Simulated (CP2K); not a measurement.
# PM3 run of Al2H4F2 (SMILES [F+]1[AlH2-][F+][AlH2-]1)

What is the vertical singlet–triplet gap of Al2H4F2 at PM3? 

Program for the calculation: CP2K 2026.2.

4 further runs of the same task are left out: 1 that didn't finish, 3 set aside as unsound or not needed.

## (1) The structure to begin with

The species is Al2H4F2 (8 atoms), meant as a singlet with charge 0. As SMILES, `[F+]1[AlH2-][F+][AlH2-]1`. Geometry: a GFN2-xTB relaxation, a rough one for these elements and not checked as a minimum.

Bond lengths: F1–Al2 1.822 Å, Al2–F3 1.833 Å, F1–Al4 1.832 Å, F3–Al4 1.822 Å, Al2–H5 1.529 Å, Al2–H6 1.528 Å, Al4–H7 1.529 Å, Al4–H8 1.528 Å. Some angles: F1–Al2–F3 79.8°, Al2–F1–Al4 100.2°, Al2–F3–Al4 100.2°, F1–Al4–F3 79.8°, F1–Al2–H5 109.2°, F1–Al2–H6 109.3°, F3–Al2–H5 108.8°, F3–Al2–H6 108.9°, F1–Al4–H7 108.9°, F1–Al4–H8 109.0°.

## (2) Energy and gradient at PM3

job.inp

```
&GLOBAL
  PROJECT job
  RUN_TYPE ENERGY_FORCE
  PRINT_LEVEL MEDIUM
&END

&FORCE_EVAL
  METHOD QS
  &DFT
    CHARGE 0
    MULTIPLICITY 1
    &QS
      METHOD PM3
      EPS_DEFAULT 1.0E-10
      &SE
        &COULOMB
          CUTOFF [angstrom] 50
          RC_RANGE [angstrom] 0
        &END
        &EXCHANGE
          CUTOFF [angstrom] 50
          RC_RANGE [angstrom] 0
        &END
      &END
    &END
    &POISSON
      PERIODIC NONE
      POISSON_SOLVER ANALYTIC
    &END
    &SCF
      SCF_GUESS ATOMIC
      EPS_SCF 1.0E-06
      MAX_SCF 100
      ADDED_MOS 2
      &DIAGONALIZATION
        ALGORITHM STANDARD
      &END
      &MIXING
        METHOD DIRECT_P_MIXING
        ALPHA 0.4
      &END
    &END
    &PRINT
      &MOMENTS
        PERIODIC F
        REFERENCE COM
        MAX_MOMENT 1
      &END
      &MO ON
        ENERGIES T
        OCCUPATION_NUMBERS T
        NDIGITS 6
        &EACH
          QS_SCF 0
        &END
        ADD_LAST NUMERIC
      &END
      &HIRSHFELD OFF
      &END
    &END
  &END
  &SUBSYS
    &CELL
      ABC [angstrom] 12.5 14.3 11.9
      PERIODIC NONE
    &END
    &COORD
      F      5.538130     7.204765     6.881760
      Al     6.360560     8.545795     5.962090
      F      6.954880     7.091715     5.018240
      Al     6.136130     5.751125     5.940720
      H      5.323210     9.288975     5.119750
      H      7.514460     9.098185     6.797620
      H      7.176760     5.011025     6.781120
      H      4.985540     5.191985     5.105810
    &END
  &END
  &PRINT
    &FORCES ON
    &END
  &END
&END
```

Run with:

```bash
$ OMP_NUM_THREADS=1 cp2k.psmp job.inp > job.out
```

What it wrote:

```text
CP2K| version string:                                       CP2K version 2026.2
[...]
 GLOBAL| Method name                                                        CP2K
[...]
 GLOBAL| Run type                                                   ENERGY_FORCE
[...]
                             - Atoms:                                          8
[...]
                             - Spherical basis functions:                     20
[...]
 Number of electrons:                                                         24
[...]
     1 P_Mix/Diag. 0.40E+00    0.0     0.59154264       -35.2392171039 -3.52E+01
[...]
    16 DIIS/Diag.  0.12E-06    0.0     0.00000018       -38.3871147931 -3.97E-12
  *** SCF run converged in    16 steps ***
  Core-core repulsion energy [eV]:                           1175.88075597025841
  Core Hamiltonian energy [eV]:                             -1764.45915660011337
  Two-electron integral energy [eV]:                         -911.97623030294460
  Electronic energy [eV]:                                   -2220.44727175158550
  Total energy [eV]:                                        -1044.56651578132733
  Atomic reference energy [eV]:                              1038.62689399441865
  Heat of formation [kcal/mol]:                              -136.97094317257560
[...]
 SE_DIPOLE| Moment [Debye]          0.00450299      -0.00455506      -0.00416220
 SE_DIPOLE| Derivative [a.u.]       0.00000000       0.00000000       0.00000000
 ENERGY| Total FORCE_EVAL ( QS ) energy [hartree]            -38.387114793121910
 FORCES| Atomic forces [hartree/bohr]
 FORCES|   Atom     x               y               z               |f|
 FORCES|      1  1.61799466E-02 -2.79123143E-03 -2.12993855E-02   2.68932235E-02
 FORCES|      2 -4.96646425E-03 -6.99786913E-02 -2.01727758E-03   7.01837048E-02
 FORCES|      3 -1.60324632E-02  3.01833060E-03  2.14033749E-02   2.69119797E-02
 FORCES|      4  4.81414081E-03  6.97743662E-02  1.80620496E-03   6.99635656E-02
 FORCES|      5  5.38648350E-04  1.06908596E-02 -1.14238025E-04   1.07050302E-02
 FORCES|      6  1.33580802E-03  1.06938632E-02  4.84577021E-04   1.07878593E-02
 FORCES|      7 -4.58919847E-04 -1.07076750E-02  2.42813259E-04   1.07202551E-02
 FORCES|      8 -1.41069654E-03 -1.06998218E-02 -5.06069029E-04   1.08042750E-02
 FORCES| Sum     6.80011603E-16  0.00000000E+00 -4.99600361E-16
 FORCES| Total atomic force                                       8.43810583E-16
[...]
```

It took 0.44 s on 1 thread of Arm Neoverse N1, shared host; peak memory 0.14 GiB.

## (3) The triplet

job.inp

```
&FORCE_EVAL
  METHOD Quickstep
  &DFT
    CHARGE 0
    MULTIPLICITY 3
    LSD T
    # Quickstep
    &QS
      METHOD PM3
      EPS_DEFAULT 1.0E-10
      &SE
        &COULOMB
          CUTOFF [angstrom] 50
          RC_RANGE [angstrom] 0
        &END COULOMB
        &EXCHANGE
          CUTOFF [angstrom] 50
          RC_RANGE [angstrom] 0
        &END EXCHANGE
      &END SE
    &END QS
    &POISSON
      PERIODIC NONE
      POISSON_SOLVER ANALYTIC
    &END POISSON
    &SCF
      SCF_GUESS ATOMIC
      EPS_SCF 1.0E-06
      MAX_SCF 100
      ADDED_MOS 4
      &DIAGONALIZATION
        ALGORITHM STANDARD
      &END DIAGONALIZATION
      &MIXING
        METHOD DIRECT_P_MIXING
        ALPHA 0.4
      &END MIXING
    &END SCF
    &PRINT
      &MOMENTS
        PERIODIC F
        REFERENCE COM
        MAX_MOMENT 1
      &END MOMENTS
      &MO ON
        ENERGIES T
        OCCUPATION_NUMBERS T
        NDIGITS 6
        &EACH
          QS_SCF 0
        &END EACH
        ADD_LAST NUMERIC
      &END MO
      &HIRSHFELD OFF
      &END HIRSHFELD
    &END PRINT
  &END DFT
  # atoms, cell and kinds
  &SUBSYS
    &CELL
      ABC [angstrom] 12.5 14.3 11.9
      PERIODIC NONE
    &END CELL
    &COORD
      F      5.538130     7.204765     6.881760
      Al     6.360560     8.545795     5.962090
      F      6.954880     7.091715     5.018240
      Al     6.136130     5.751125     5.940720
      H      5.323210     9.288975     5.119750
      H      7.514460     9.098185     6.797620
      H      7.176760     5.011025     6.781120
      H      4.985540     5.191985     5.105810
    &END COORD
  &END SUBSYS
  &PRINT
    &FORCES ON
    &END FORCES
  &END PRINT
&END FORCE_EVAL
&GLOBAL
  PROJECT_NAME job
  RUN_TYPE ENERGY_FORCE
  PRINT_LEVEL MEDIUM
&END GLOBAL
```

Run with:

```bash
$ OMP_NUM_THREADS=1 cp2k.psmp -i job.inp -o job.out
```

What it wrote:

```text
CP2K| version string:                                       CP2K version 2026.2
[...]
 GLOBAL| Method name                                                        CP2K
[...]
 GLOBAL| Run type                                                   ENERGY_FORCE
[...]
                             - Atoms:                                          8
[...]
                             - Spherical basis functions:                     20
[...]
 Number of electrons:                                                         13
[...]
     1 P_Mix/Diag. 0.40E+00    0.0     0.39967212       -35.2392171039 -3.52E+01
[...]
    35 DIIS/Diag.  0.51E-06    0.0     0.00000024       -38.2590396851 -1.50E-11
  *** SCF run converged in    35 steps ***
  Core-core repulsion energy [eV]:                           1175.88075597025841
  Core Hamiltonian energy [eV]:                             -1769.42612813920550
  Two-electron integral energy [eV]:                         -895.07208537229792
  Electronic energy [eV]:                                   -2216.96217082535441
  Total energy [eV]:                                        -1041.08141485509600
  Atomic reference energy [eV]:                              1038.62689399441865
  Heat of formation [kcal/mol]:                               -56.60260019665339
[...]
 SE_DIPOLE| Moment [Debye]         -0.00252862      -0.00318142      -0.00652798
 SE_DIPOLE| Derivative [a.u.]       0.00000000       0.00000000       0.00000000
 ENERGY| Total FORCE_EVAL ( QS ) energy [hartree]            -38.259039685124471
 FORCES| Atomic forces [hartree/bohr]
 FORCES|   Atom     x               y               z               |f|
 FORCES|      1  5.03903164E-03 -1.47120649E-03 -6.69477625E-03   8.50742719E-03
 FORCES|      2 -9.66367209E-03 -1.24821609E-01 -1.67878051E-03   1.25206385E-01
 FORCES|      3 -4.98348066E-03  1.58917234E-03  6.72597307E-03   8.52052005E-03
 FORCES|      4  9.49422311E-03  1.24766259E-01  1.56925633E-03   1.25136814E-01
 FORCES|      5 -1.07921096E-02  1.82399792E-02 -9.34680154E-03   2.31630993E-02
 FORCES|      6  1.38074008E-02  1.61470785E-02  9.48232320E-03   2.32655736E-02
 FORCES|      7  1.08641220E-02 -1.82120233E-02  9.39201055E-03   2.31930334E-02
 FORCES|      8 -1.37655151E-02 -1.62376501E-02 -9.44920486E-03   2.32903019E-02
 FORCES| Sum     1.59594560E-16  4.16333634E-16 -8.34401992E-16
 FORCES| Total atomic force                                       9.46060676E-16
[...]
```

Run time: 0.52 s. Hardware: 1 thread of Arm Neoverse N1, shared host; peak memory 0.14 GiB.

## (4) Outcome

At PM3:

| quantity | value |
| --- | --- |
| singlet: total energy | -38.38711 Eh |
| singlet: dipole moment | 0.01 D |
| singlet: HOMO energy | -11.40 eV |
| singlet: LUMO energy | -2.14 eV |
| singlet: HOMO–LUMO gap | 9.26 eV |
| singlet: heat of formation at this unrelaxed shape | -137.0 kcal/mol |
| singlet: largest force on an atom | 3.609 eV/Å |
| triplet: total energy | -38.25904 Eh |
| triplet: dipole moment | 0.01 D |
| triplet: HOMO energy (highest over α and β) | -8.21 eV |
| triplet: LUMO energy (lowest over α and β) | -5.72 eV |
| triplet: heat of formation at this unrelaxed shape | -56.6 kcal/mol |
| triplet: largest force on an atom | 6.438 eV/Å |
| vertical energy of the triplet above the singlet | 3.485 eV |

**Reading.** At this shape the triplet lies 3.49 eV (336 kJ/mol) above the singlet. The largest force (singlet) is 3.61 eV/Å: the shape isn't a stationary point for this species at this level.
